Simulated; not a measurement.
# SrBr3: one candidate structure

Where does SrBr3 go from the start given, AlF3 type (R-3c, No. 167)?

Program: an electronic-structure code. Level of theory: DFT PBE, scalar-relativistic, plane waves, PAW. These are calculated values, not measurements.

### Step 1. The starting structure

Symmetry: R-3c, No. 167, trigonal system. The conventional cell has a = 6.999 Å, b = 6.999 Å, c = 17.668 Å, α = 90.00°, β = 90.00°, γ = 120.00°. Sr (site symmetry -3) is surrounded by 6 Br at 2.55 Å. Br (site symmetry 2) is surrounded by 2 Sr at 2.55 Å.

Coordinates:

```cif
data_structure
_symmetry_space_group_name_H-M 'P 1'
_symmetry_Int_Tables_number 1
_cell_length_a 7.1422
_cell_length_b 7.1422
_cell_length_c 7.1422
_cell_angle_alpha 58.677
_cell_angle_beta 58.677
_cell_angle_gamma 58.677
_cell_volume 249.83
loop_
_atom_site_label
_atom_site_type_symbol
_atom_site_fract_x
_atom_site_fract_y
_atom_site_fract_z
_atom_site_occupancy
Sr1 Sr 0.50000 0.50000 0.50000 1
Sr2 Sr 0.00000 0.00000 0.00000 1
Br1 Br 0.17750 0.32250 0.75000 1
Br2 Br 0.75000 0.17750 0.32250 1
Br3 Br 0.32250 0.75000 0.17750 1
Br4 Br 0.82250 0.67750 0.25000 1
Br5 Br 0.25000 0.82250 0.67750 1
Br6 Br 0.67750 0.25000 0.82250 1
```

### Step 2. A first look at the start

input.yaml

```yaml
crystal:
  lattice:
    - [3.4994502552, 2.0204085467, 5.8891682507]
    - [-3.4994502552, 2.0204085467, 5.8891682507]
    - [0.0, -4.0408170936, 5.8891682507]
  atoms:
    - { symbol: Sr, position: [0.5, 0.5, 0.5] }
    - { symbol: Sr, position: [0.0, 0.0, 0.0] }
    - { symbol: Br, position: [0.1775, 0.3225, 0.75] }
    - { symbol: Br, position: [0.75, 0.1775, 0.3225] }
    - { symbol: Br, position: [0.3225, 0.75, 0.1775] }
    - { symbol: Br, position: [0.8225, 0.6775, 0.25] }
    - { symbol: Br, position: [0.25, 0.8225, 0.6775] }
    - { symbol: Br, position: [0.6775, 0.25, 0.8225] }
basis:
  ecutwfc: 420
kpoints:
  mp_grid: { grid: [3, 3, 3] }
hamiltonian:
  xc: pbe
scf:
  occupations: { method: gaussian, width: 0.1 }
  lower_state_search: "off"
output:
  forces: true
  stress: true
  eigenvalues: true
```

The run is started by

```sh
dft run input.yaml --threads 1 --pin off --max-ram 2560MiB --backend cpu --events-out ev --progress --plain --runs-dir out
```

Log (excerpt; [...] marks lines left out):

```text
Warning: RAYON_NUM_THREADS=1 ignored (pool sized by the plan → 1); use --threads N
[...]
Pseudopotentials: kind: paw
Pseudopotential: Sr, paw, valence charge 10, recommended cutoff 420 eV (normal), Sr.paw
Pseudopotential: Br, paw, valence charge 7, recommended cutoff 420 eV (normal), Br.paw
Functional definition: PBE
[...]
Crystal: 8 atoms, lattice volume = 249.830 Å³
Basis set: ecut = 420 eV, 4873 PW (Γ), exchange–correlation on 96×96×96 points (8 copies of the dense FFT grid, shifted against one another)
Bands: 39, of which v1, the nominal top of the filled ones, is band 31 counted from 1 (30 counted from 0)
Symmetry: 12 space group operations
Space group: R-3c (ITA 167), of the structure as read, at distance tolerance 6.3e-5 Å
[...]
Entropy (-TS):   -0.075022 eV (-9.378 meV/atom)
Fermi energy:    2.718402 eV
[...]
--- Forces (eV/Å), atoms counted from 1 ---
  atom   1  Sr     0.00000000     0.00000000     0.00000000
  atom   2  Sr     0.00000000     0.00000000    -0.00000000
  atom   3  Br    -1.23776863     0.00000000    -0.00000000
  atom   4  Br     0.61888431    -1.07193908    -0.00000000
  atom   5  Br     0.61888431     1.07193908     0.00000000
  atom   6  Br     1.23776863     0.00000000    -0.00000000
  atom   7  Br    -0.61888431     1.07193908     0.00000000
  atom   8  Br    -0.61888431    -1.07193908    -0.00000000
[...]
--- Stress (GPa, compression-positive) ---
       21.537664      -0.000000       0.000000
       -0.000000      21.537664      -0.000000
        0.000000      -0.000000      21.626622
  P = ⅓ Tr σ = 21.5673 GPa (215.673 kbar)
--- Band table (eV; the first three rows and the last of 6) ---
[...]
```

Run time: 3.2 s. Hardware: 1 thread of Arm Neoverse V2, shared host; peak memory 0.42 GiB.

Read-out: pressure 21.6 GPa, largest force 1.24 eV/Å, gap on this mesh none (metal). Stress or forces are large, so a loose relaxation on a coarse mesh comes first.

(Continued in part 2 of 3.)
